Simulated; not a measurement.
# Sr2C: from a guess to a relaxed structure, part 3 of 4

Aim: relax a trial structure of Sr2C and see where it ends.

DFT PBE, scalar-relativistic, plane waves, PAW.

**7. Relaxation repeated from the relaxed cell**

input.yaml

```yaml
crystal:
  lattice:
    - [4.3559374118, 0.0, 0.0]
    - [-2.1779687059, 3.7723524559, 0.0]
    - [0.0, 0.0, 7.6731899092]
  atoms:
    - { symbol: Sr, position: [0.6666666667, 0.3333333333, 0.5] }
    - { symbol: Sr, position: [0.6666666667, 0.3333333333, 0.0] }
    - { symbol: C, position: [0.0, 0.0, 0.5], spin: 1.26 }
basis:
  ecutwfc: 420
kpoints:
  mp_grid: { grid: [12, 12, 6] }
hamiltonian:
  xc: pbe
scf:
  occupations: { method: gaussian, width: 0.1 }
output:
  forces: true
  stress: true
  eigenvalues: true
  populations: true
  write_density: true
  write_potential: true
  elf: true
  volumetric_format: npy
magnetization:
  spin_polarized: true
relax:
  adjacent_minimum: "off"
  f_tol: 0.01
  max_steps: 80
  cell: { stress_tol: 0.05 }
```

On the command line:

```
dft run input.yaml --threads 1 --pin off --max-ram 2560MiB --backend cpu --events-out ev --progress --plain --runs-dir out
```

What it wrote:

```text
Warning: RAYON_NUM_THREADS=1 ignored (pool sized by the plan → 1); use --threads N
Engine: dft, aarch64-unknown-linux-gnu
Pseudopotentials: kind: paw
Pseudopotential: Sr, paw, valence charge 10, recommended cutoff 420 eV (normal), Sr.paw
Pseudopotential: C, paw, valence charge 4, recommended cutoff 420 eV (normal), C.paw
Functional definition: PBE
  parameter kappa = 0.804
  parameter beta = 0.06672455060314922
  exchange = pbe_x(kappa = kappa, mu = beta*pi^2/3)
  correlation = pbe_c(beta = beta)
Crystal: 3 atoms, lattice volume = 126.087 Å³
Basis set: ecut = 420 eV, 2467 PW (Γ), exchange–correlation on 60×60×108 points (8 copies of the dense FFT grid, shifted against one another)
Bands: 17, of which v1, the nominal top of the filled ones, is band 12 counted from 1 (11 counted from 0)
Symmetry: 12 space group operations
Space group: P-6m2 (ITA 187), of the structure as read, at distance tolerance 5.0e-5 Å
Magnetic group: BNS 187.209 (UNI 1439), of the structure as read, at distance tolerance 5.0e-5 Å
k-points: 76 of 864 (time reversal used)
Non-local potential: Sr, projectors of the file, l = 0: 3, l = 1: 2, l = 2: 2
Non-local potential: C, projectors of the file, l = 0: 2, l = 1: 2, l = 2: 1
PAW form: soft (Blöchl's): semilocal exchange-correlation on the pseudo side does not see the compensation charge
PAW one-centre angular grid: Sr, 110 points (default); XC on 64 Gauss nodes
PAW one-centre angular grid: C, 110 points (default); XC on 64 Gauss nodes
Initial density: superposition of atomic densities (chi_scale 0.1, normalization cell, long waves kept (reshape's long-wave potential 0.28 eV rms))
Starting moments: Σ|m| = 1.26 μB on 1 of 3 sites
Initial wavefunctions: pseudopotential atomic-orbital guess
Functional: x = pbe(κ = 0.804, μ = 0.2195149727645171), c = pbe(β = 0.06672455060314922)
SCF iter   1: F=—  HF=-7335.878513 eV  |F-HF|=—  |Δ(HF+E_count)|=         —  Δρ=1.65e-2 (↑1.47e-2 ↓1.65e-2)  dr2=5.04e0  dr2_m=1.73e-2  M=0.985 μB ∫|m|=1.165 μB  β_m=0.30  ethr=3.10e-3  ⟨swp⟩=9.3  Hψ=18159  notcnv=0
preconditioner: auto → Kerker (q_TF=auto, 2.069 Å⁻¹)  [metal: Δε(μ)=0.053 eV  Ē_g=4.434 eV  σ=0.100 eV  W_gap=0.29  n_scr=22 (ndim 8)  ℏωp=9.2 eV  f_vac=0.000  D(μ)=1.45/eV (n_scr^D=2)]
spin=Collinear: Kerker preconditioning applied to the charge; magnetization (m = ρ↑ − ρ↓) channel mixes plain (no charge-response kernel on spin).
SCF iter   2: F=—  HF=-7335.481888 eV  |F-HF|=—  |Δ(HF+E_count)|=   3.97e-1  Δρ=1.01e-2 (↑1.01e-2 ↓6.29e-3)  dr2=1.19e0  dr2_m=1.06e-2  M=1.202 μB ∫|m|=1.338 μB  β_m=1.00  ethr=3.10e-3  ⟨swp⟩=2.2  Hψ=4615  notcnv=0  defer=25
SCF iter   3: F=—  HF=-7335.383949 eV  |F-HF|=—  |Δ(HF+E_count)|=   9.79e-2  Δρ=6.32e-3 (↑6.32e-3 ↓5.04e-3)  dr2=2.24e-1  dr2_m=7.62e-3  M=1.372 μB ∫|m|=1.505 μB  β_m=1.00  ethr=3.10e-3  ⟨swp⟩=1.2  Hψ=2566  notcnv=0  defer=25
SCF iter   4: F=—  HF=-7335.365604 eV  |F-HF|=—  |Δ(HF+E_count)|=   1.83e-2  Δρ=3.41e-3 (↑3.41e-3 ↓2.71e-3)  dr2=2.58e-2  dr2_m=7.61e-3  M=1.541 μB ∫|m|=1.704 μB  β_m=1.00  ethr=9.34e-4  ⟨swp⟩=2.8  Hψ=4784  notcnv=0  defer=70
SCF iter   5: F=—  HF=-7335.384033 eV  |F-HF|=—  |Δ(HF+E_count)|=   1.84e-2  Δρ=2.89e-3 (↑2.06e-3 ↓2.89e-3)  dr2=4.21e-2  dr2_m=4.09e-3  M=1.661 μB ∫|m|=1.868 μB  β_m=1.00  ethr=1.08e-4  ⟨swp⟩=2.3  Hψ=3497  notcnv=0  defer=70
SCF iter   6: F=—  HF=-7335.387328 eV  |F-HF|=—  |Δ(HF+E_count)|=   3.29e-3  Δρ=9.71e-4 (↑9.71e-4 ↓8.32e-4)  dr2=4.82e-3  dr2_m=1.64e-4  M=1.647 μB ∫|m|=1.888 μB  β_m=1.00  ethr=1.08e-4  ⟨swp⟩=2.0  Hψ=3213  notcnv=0  defer=70
SCF iter   7: F=—  HF=-7335.390349 eV  |F-HF|=—  |Δ(HF+E_count)|=   3.02e-3  Δρ=6.76e-4 (↑6.13e-4 ↓6.76e-4)  dr2=6.02e-3  dr2_m=3.28e-4  M=1.680 μB ∫|m|=1.939 μB  β_m=1.00  ethr=2.01e-5  ⟨swp⟩=2.8  Hψ=4612  notcnv=0  defer=58
SCF iter   8: F=—  HF=-7335.391339 eV  |F-HF|=—  |Δ(HF+E_count)|=   9.90e-4  Δρ=5.85e-4 (↑4.11e-4 ↓5.85e-4)  dr2=6.20e-3  dr2_m=3.94e-5  M=1.689 μB ∫|m|=1.963 μB  β_m=1.00  ethr=2.01e-5  ⟨swp⟩=1.5  Hψ=2837  notcnv=0  defer=59
SCF iter   9: F=—  HF=-7335.391478 eV  |F-HF|=—  |Δ(HF+E_count)|=   1.39e-4  Δρ=2.42e-4 (↑2.42e-4 ↓1.40e-4)  dr2=8.23e-4  dr2_m=9.47e-6  M=1.684 μB ∫|m|=1.965 μB  β_m=0.30  ethr=2.01e-5  ⟨swp⟩=1.0  Hψ=2626  notcnv=0  defer=60
Mixer restart at iter 9: flushing history
spin-set hold released at iteration 9 (site moments contracting): the magnetisation degrees of freedom join the quasi-Newton model from the next iteration; the mixer history was flushed
SCF iter  10: F=—  HF=-7335.391794 eV  |F-HF|=—  |Δ(HF+E_count)|=   3.16e-4  Δρ=1.85e-4 (↑1.85e-4 ↓8.28e-5)  dr2=2.85e-4  dr2_m=8.48e-6  M=1.682 μB ∫|m|=1.964 μB  β_m=0.57  ethr=3.43e-6  ⟨swp⟩=1.0  Hψ=2681  notcnv=0  defer=60
SCF iter  11: F=—  HF=-7335.392146 eV  |F-HF|=—  |Δ(HF+E_count)|=   3.52e-4  Δρ=7.71e-5 (↑7.71e-5 ↓4.57e-5)  dr2=7.61e-5  dr2_m=2.01e-6  M=1.682 μB ∫|m|=1.966 μB  β_m=0.58  ethr=1.19e-6  ⟨swp⟩=2.0  Hψ=2946  notcnv=0  defer=60
SCF iter  12: F=—  HF=-7335.392205 eV  |F-HF|=—  |Δ(HF+E_count)|=   5.94e-5  Δρ=3.79e-5 (↑3.21e-5 ↓3.79e-5)  dr2=7.05e-6  dr2_m=8.01e-7  M=1.681 μB ∫|m|=1.967 μB  β_m=0.79  ethr=3.17e-7  ⟨swp⟩=1.6  Hψ=2730  notcnv=0  defer=62
SCF iter  13: F=—  HF=-7335.392215 eV  |F-HF|=—  |Δ(HF+E_count)|=   9.94e-6  Δρ=9.50e-6 (↑9.50e-6 ↓8.67e-6)  dr2=4.43e-7  dr2_m=4.35e-8  M=1.683 μB ∫|m|=1.968 μB  β_m=0.90  ethr=2.94e-8  ⟨swp⟩=2.8  Hψ=3982  notcnv=0  defer=62
SCF iter  14: F=—  HF=-7335.392216 eV  |F-HF|=—  |Δ(HF+E_count)|=   6.06e-7  Δρ=5.56e-6 (↑5.37e-6 ↓5.56e-6)  dr2=3.09e-7  dr2_m=1.09e-8  M=1.683 μB ∫|m|=1.969 μB  β_m=0.95  ethr=1.85e-9  ⟨swp⟩=2.2  Hψ=3782  notcnv=0  defer=62
SCF iter  15: F=—  HF=-7335.392216 eV  |F-HF|=—  |Δ(HF+E_count)|=   1.85e-7  Δρ=1.98e-6 (↑1.86e-6 ↓1.98e-6)  dr2=2.73e-8  dr2_m=2.22e-9  M=1.684 μB ∫|m|=1.969 μB  β_m=0.97  ethr=4.17e-10  ⟨swp⟩=11.5  Hψ=20639  notcnv=0
iter 16 did not close the SCF: its close was put off until two iterations running show no level that it waits for move by more than its bar (scf_convergence_deferred on its scf_iter line)
SCF iter  16: F=-7335.392216 eV  HF=-7335.392216 eV  |F-HF|=1.94e-10  |Δ(HF+E_count)|=   2.38e-8  Δρ=5.65e-7 (↑5.65e-7 ↓4.09e-7)  dr2=1.88e-9  dr2_m=1.10e-10  M=1.684 μB ∫|m|=1.969 μB  β_m=0.99  ethr=1.14e-10  ⟨swp⟩=9.7  Hψ=15296  notcnv=0
SCF iter  17: F=-7335.392216 eV  HF=-7335.392216 eV  |F-HF|=3.64e-12  |Δ(HF+E_count)|=   1.48e-9  Δρ=1.44e-7 (↑1.44e-7 ↓1.25e-7)  dr2=1.81e-10  dr2_m=8.14e-12  M=1.684 μB ∫|m|=1.969 μB  ethr=7.85e-12  ⟨swp⟩=6.0  Hψ=14175  notcnv=0
SCF 1 converged in 17 iterations: F = -7335.392216 eV  dr2 = 1.81e-10
relax step   1: F+E_penalty+E_count = -7335.39221611 eV  Δ(F+E_penalty+E_count) = +0.000e0 eV  max|allowed force component| = 2.591e-16 eV/Å  Δτ_max = 0.0000 Å  P = +0.005 GPa  Ω = 126.087 Å³  (17 SCF iters, dr2 threshold 1.00e-7 eV, accepted)
Initial density: handed on by an earlier stage of this run
Starting moments: Σ|m| = 1.26 μB on 1 of 3 sites; this step starts from the density that it was given
Initial wavefunctions: pseudopotential atomic-orbital guess (no wavefunctions were taken with the density)
iter 1 solved again at ethr=9.53e-7 eV; its pass at ethr=3.10e-3 eV (dr2=2.29e-4 eV) is discarded
SCF iter   1: F=—  HF=-7335.392215 eV  |F-HF|=—  |Δ(HF+E_count)|=         —  Δρ=6.99e-7 (↑6.99e-7 ↓4.84e-7)  dr2=1.21e-9  dr2_m=7.10e-11  M=1.684 μB ∫|m|=1.969 μB  β_m=0.30  ethr=9.53e-7  ⟨swp⟩=3.2  Hψ=26214  notcnv=0
eigensolver tolerance schedule: the retry pair's looser diagonalisation over-reported the residual by 189385.58 of it (diagonalisation noise at an unbounded share of the residual, at the tolerance the schedule requests for it); recorded, not acted on — ethr = c·dr2/N_el stays at c = 1.0e-1
preconditioner: auto → Kerker (q_TF=auto, 2.069 Å⁻¹)  [metal: Δε(μ)=0.004 eV  Ē_g=4.179 eV  σ=0.100 eV  W_gap=0.02  n_scr=22 (ndim 8)  ℏωp=9.4 eV  f_vac=0.000  D(μ)=2.05/eV (n_scr^D=10)]
spin=Collinear: Kerker preconditioning applied to the charge; magnetization (m = ρ↑ − ρ↓) channel mixes plain (no charge-response kernel on spin).
SCF iter   2: F=—  HF=-7335.392216 eV  |F-HF|=—  |Δ(HF+E_count)|=   1.03e-6  Δρ=2.73e-7 (↑2.73e-7 ↓1.67e-7)  dr2=2.36e-10  dr2_m=1.14e-11  M=1.684 μB ∫|m|=1.969 μB  β_m=0.27  ethr=5.03e-12  ⟨swp⟩=5.0  Hψ=8318  notcnv=0
SCF iter   3: F=—  HF=-7335.392216 eV  |F-HF|=—  |Δ(HF+E_count)|=  5.46e-12  Δρ=2.06e-7 (↑2.06e-7 ↓1.40e-7)  dr2=1.41e-10  dr2_m=8.51e-12  M=1.684 μB ∫|m|=1.969 μB  β_m=0.64  ethr=1.00e-12  ⟨swp⟩=1.0  Hψ=2584  notcnv=0
SCF iter   4: F=—  HF=-7335.392216 eV  |F-HF|=—  |Δ(HF+E_count)|=  2.46e-11  Δρ=9.27e-8 (↑9.27e-8 ↓4.42e-8)  dr2=4.95e-11  dr2_m=1.37e-12  M=1.684 μB ∫|m|=1.969 μB  β_m=0.73  ethr=1.00e-12  ⟨swp⟩=1.8  Hψ=2794  notcnv=0
SCF iter   5: F=—  HF=-7335.392216 eV  |F-HF|=—  |Δ(HF+E_count)|=  8.19e-12  Δρ=1.42e-7 (↑1.42e-7 ↓1.04e-7)  dr2=3.79e-11  dr2_m=2.90e-12  M=1.684 μB ∫|m|=1.969 μB  β_m=0.87  ethr=1.00e-12  ⟨swp⟩=8.3  Hψ=13920  notcnv=0
SCF iter   6: F=-7335.392216 eV  HF=-7335.392216 eV  |F-HF|=5.46e-12  |Δ(HF+E_count)|=  1.82e-12  Δρ=1.01e-7 (↑1.01e-7 ↓7.29e-8)  dr2=1.66e-11  dr2_m=1.63e-12  M=1.684 μB ∫|m|=1.969 μB  ethr=1.00e-12  ⟨swp⟩=5.0  Hψ=9501  notcnv=0
SCF 2 converged in 6 iterations: F = -7335.392216 eV  dr2 = 1.66e-11
relax step   2: F+E_penalty+E_count = -7335.39221611 eV  Δ(F+E_penalty+E_count) = -6.912e-11 eV  max|allowed force component| = 2.035e-16 eV/Å  Δτ_max = 0.0000 Å  P = +0.005 GPa  Ω = 126.087 Å³  stress off target by 7.55e-3 GPa  SCF on the basis re-selected at this cell (its energy is not comparable with the rows above)  (6 SCF iters)
basis re-selected at this cell: Δ(F+E_penalty+E_count) = -6.912e-11 eV, ΔP = +0.000 GPa vs the last step (what re-selecting the basis moved, of the pressure what is left beyond the Pulay correction that the steps carried, after the strain that the cell walked since its last selection, with what the two solves' SCF thresholds leave and, on support functions, any second-order correction that the steps lacked; it is no measure of the basis error at this ecutwfc). This SCF's stress stands 7.55e-3 GPa from its target on what of the cell is left free (relax.cell.stress_tol is 5.00e-2 GPa) and its largest allowed force component is 2.04e-16 eV/Å (relax.f_tol is 1.00e-2 eV/Å): within both
SCF converged after 6 iterations
Magnetization: 1.6836 μB (12.8418 up, 11.1582 down)
Absolute magnetization: 1.9700 μB (∫|ρ↑−ρ↓|, with the PAW one-centre terms)
Spin contamination: 0.1165 ħ² per cell (⟨S²⟩ above its minimum at these occupations)
Per-site moments (μB) at R_I (Å): [(0.08773951315250177, 1.0373969253744029), (0.05252219431767242, 1.5825954187725), (1.1498843662047398, 1.0373969253744029)]
Free energy (F): -7335.392216 eV
Harris-Foulkes:  -7335.392216 eV  (|F-HF|=5.46e-12)
Internal energy: -7335.381986 eV  (E = F + TS)
E sigma→0 (E₀):  -7335.387101 eV
Entropy (-TS):   -0.010230 eV (-3.410 meV/atom)
Fermi energy:    4.087788 eV
--- Per-component energies (eV) ---
  E_band       = -281.927814
  E_kinetic    = 566.550883
  E_local      = -1790.591718  (includes V_loc(G=0)·N_el)
  E_nonlocal   = 433.126052
  E_hartree    = 486.049878
  E_xc         = -389.538489
  E_vxc        = -376.641724  (∫ρ·V_xc dr)
  E_paw        = -5487.392891  (= ΣΔE_a)
  E_vpaw       = -86.471017  (= ΣTr[D̂ρ^β])
  E_aug_tail   = 0.000001  (compensation charges beyond the density's cutoff)
  E_ewald      = -1153.585703
  E_smearing   = -0.010230  (= −TS)
  E_closure    = 0.000000  (closes the sum)
  Σ components = -7335.392216   (vs F -7335.392216, Δ=0.00e0)
--- Forces (eV/Å), atoms counted from 1 ---
  atom   1  Sr    -0.00000000     0.00000000     0.00000000
  atom   2  Sr    -0.00000000     0.00000000     0.00000000
  atom   3  C      0.00000000     0.00000000     0.00000000
  max |Σ_I F_I| component: 2.78e-16 eV/Å
--- Stress (GPa, compression-positive) ---
        0.003696       0.000000       0.000000
       -0.000000       0.003696       0.000000
        0.000000       0.000000       0.007552
  P = ⅓ Tr σ = 0.0050 GPa (0.050 kbar)
--- Band table (eV; the first three rows and the last of 152) ---
  k-point 0 ↑: bands = ["-33.1152", "-30.4773", "-15.1372", "-14.9881", "-14.9881", "-12.7462", "-12.4596", "-12.4596", "-5.1243", "1.5658", "2.6690", "2.6690", "2.9934", "4.7969", "6.2895", "6.2895", "6.6424"]
  k-point 1 ↑: bands = ["-33.1152", "-30.4773", "-15.1356", "-14.9881", "-14.9881", "-12.7491", "-12.4597", "-12.4597", "-5.1234", "1.5208", "2.6695", "2.6695", "3.1420", "4.7581", "6.2852", "6.2852", "6.5052"]
  k-point 2 ↑: bands = ["-33.1152", "-30.4773", "-15.1323", "-14.9880", "-14.9880", "-12.7550", "-12.4597", "-12.4597", "-5.1214", "1.4441", "2.6706", "2.6706", "3.4971", "4.5878", "6.2767", "6.2767", "6.2956"]
  k-point 75 ↓: bands = ["-33.0936", "-30.3815", "-15.1319", "-15.0310", "-15.0305", "-12.6947", "-12.5412", "-12.4490", "-2.6156", "3.6373", "4.2674", "4.5155", "4.6861", "5.4901", "5.6302", "5.7061", "6.2065"]
--- Relaxed structure (1 steps of the walk, 1 accepted, 1 SCFs on fresh bases) ---
  F+E_penalty+E_count = -7335.39221611 eV   max|allowed force component| = 2.035e-16 eV/Å   (the final SCF, on the basis selected at the relaxed cell)
  cell:  # Å, volume = 126.0869 Å³
    - [4.355937411792011, 0.0, 0.0]
    - [-2.1779687058960056, 3.772352455906919, 0.0]
    - [0.0, 0.0, 7.6731899092]
  atoms:
    - { symbol: Sr, position: [0.6666666666666667, 0.33333333333333337, 0.5] }
    - { symbol: Sr, position: [0.6666666666666667, 0.33333333333333337, 0.0] }
    - { symbol: C, position: [-2.8783559898885975e-17, 0.0, 0.5] }
--- Löwdin populations: 3 sites ---
  site symbol       q [e]    m [muB]
     0     Sr      8.5183    -0.0960
     1     Sr      9.2900     0.1088
     2      C      5.4065     1.6331
  spilling = 0.032717 (of n_electrons = 24.000000)
```

Wall time 2.2 min (1 thread of Arm Neoverse V1, shared host); peak memory 0.61 GiB.

Relaxation path:

```
step  energy from step 1 (eV/cell)  largest force component (eV/Å)  pressure (GPa)  volume (Å³)
   1                        0.0000                          0.0000            0.00       126.09
   2                        0.0000                          0.0000            0.00       126.09
```

Step 1 is the start. Step 2 repeats the geometry before it on a plane-wave basis chosen anew for that cell, so its energy need not be comparable with the rows above.

|  | before | after | change |
| --- | --- | --- | --- |
| a (Å) | 4.356 | 4.356 | 0.0 % |
| b (Å) | 4.356 | 4.356 | 0.0 % |
| c (Å) | 7.673 | 7.673 | 0.0 % |
| volume (Å³/atom) | 42.03 | 42.03 | 0.0 % |
| shortest distance (Å) | 2.515 | 2.515 | 0.0 % |
| space group (0.01 Å) | P-6m2 | P-6m2 | same |

Forces and stress were held to the start's 12 operations: a distortion of lower symmetry was not tested.

Site by site:

```
atom  moment in the atom's sphere (μB)  Löwdin electrons
 Sr1                              0.09              8.52
 Sr2                              0.05              9.29
  C3                              1.15              5.41
```

The Löwdin counts miss 0.79 of the 24 electrons, which the atomic orbitals do not span, so they are no charges.

Density in a lattice plane of the grid's cell (edges 4.36 and 4.36 Å, at 0.500 of the third edge), which holds Sr and C.

Ten even steps from ' ' (0.02 e/Å³) to '@' (2.67 e/Å³):
```
**++==--....                        ..::--==++**
++==--....                          ..::--==++++
--::....                            ..::::--====
....                                ....::::::::
                                      ..........
                                        ....    
                                      ......    
                                ......::......  
                              ..::--====--::..  
                          ..::==**######**==::..
                        ..--++%%@@@@@@@@##++::..
                      ..--**@@@@%%%%@@@@%%==::  
                    ..::++%%@@##**##@@@@**--..  
                    ..==##@@@@##**%%@@##==::..  
  ..........      ..::==##@@@@@@@@@@##++::..    
..::::::::..........::==##@@@@@@%%**==::........
--====----::........::--++******==--::........::
++++++==--::....  ....::------::::....  ..::--==
****++++--::..        ..........      ....--==++
++**++==::..                          ..::==++**
```
Columns run along the first of these edges and rows up along the second, over one cell in 24 and 20 even steps from the bottom left corner. Atoms in the plane (fractional): Sr at (0.67, 0.33), C at (1.00, 0.00).

ELF in the same plane.

Ten even steps from ' ' (0.04) to '@' (0.87):
```
::**%%@@@@%%**::              ..--**%%@@@@%%++::
##@@@@@@@@##++::            ..--**%%@@@@@@%%##**
@@@@@@@@%%**==::          ..--++##%%@@@@@@@@@@@@
@@@@%%##**==::..        ..::==++##%%%%@@@@@@@@@@
****++==--::..          ..::--==++******######**
::::::......            ......::::::::--------::
                                ................
                              ..--====++++==--::
..                        ..==**##%%%%%%%%%%**==
::        ......        ::**%%@@@@@@@@@@@@@@%%**
..      ::::::..      ::**@@@@@@%%##%%@@@@@@@@**
    ..--====--::    ..++@@@@@@**==--++%%@@@@%%==
  ::==******++::....--%%@@@@**::  ..++%%@@%%++..
::++##%%%%##++--..::++@@@@%%==....--##@@%%**::..
**%%@@@@@@%%**--..::**@@@@%%**==++##@@%%**--..--
@@@@@@@@@@@@**--..::**@@@@@@%%%%@@@@%%++--::==##
@@@@@@@@@@@@##--..::**@@@@@@@@@@@@##==::::++%%@@
##**##%%@@@@##--..::==%%@@@@@@%%**--..::++%%@@@@
::::++%%@@@@**--....--++****++--....--**%%@@%%**
  ::**@@@@@@**--..  ..::::::..  ..--**@@@@@@**::
```
Columns run along the first of these edges and rows up along the second, over one cell in 24 and 20 even steps from the bottom left corner. Atoms in the plane (fractional): Sr at (0.67, 0.33), C at (1.00, 0.00).

Both are smooth fields of the valence electrons: close to the nuclei they are not physical.

Spin density (up less down) in a lattice plane of the grid's cell (edges 4.36 and 4.36 Å, at 0.500 of the third edge), which holds Sr and C.

Ten even steps from '0' (0.00 e/Å³) to '9' (0.70 e/Å³):
```
996421000000000001134799
864211000000000001235688
432100000000000001234565
211000000000000001123333
110000000000000000112221
000000000000000000011110
000000000000000000000000
000000000000000000000000
000000000000000000000000
000000000000000000000000
000000000000000000000000
000000000000000000000000
000000000000000000000000
001111000000000000000000
111211110000000000000001
233332110000000000000011
456543210000000000001123
888653210000000000011246
999753110000000000012469
998642100000000000124689
```
Columns run along the first of these edges and rows up along the second, over one cell in 24 and 20 even steps from the bottom left corner. Atoms in the plane (fractional): Sr at (0.67, 0.33), C at (1.00, 0.00).

The highest ELF values outside the cores: 0.87 in the shell around C, 0.7 Å from C; 0.70 between the atoms, 2.5 Å from Sr.

(Continued in part 4 of 4.)
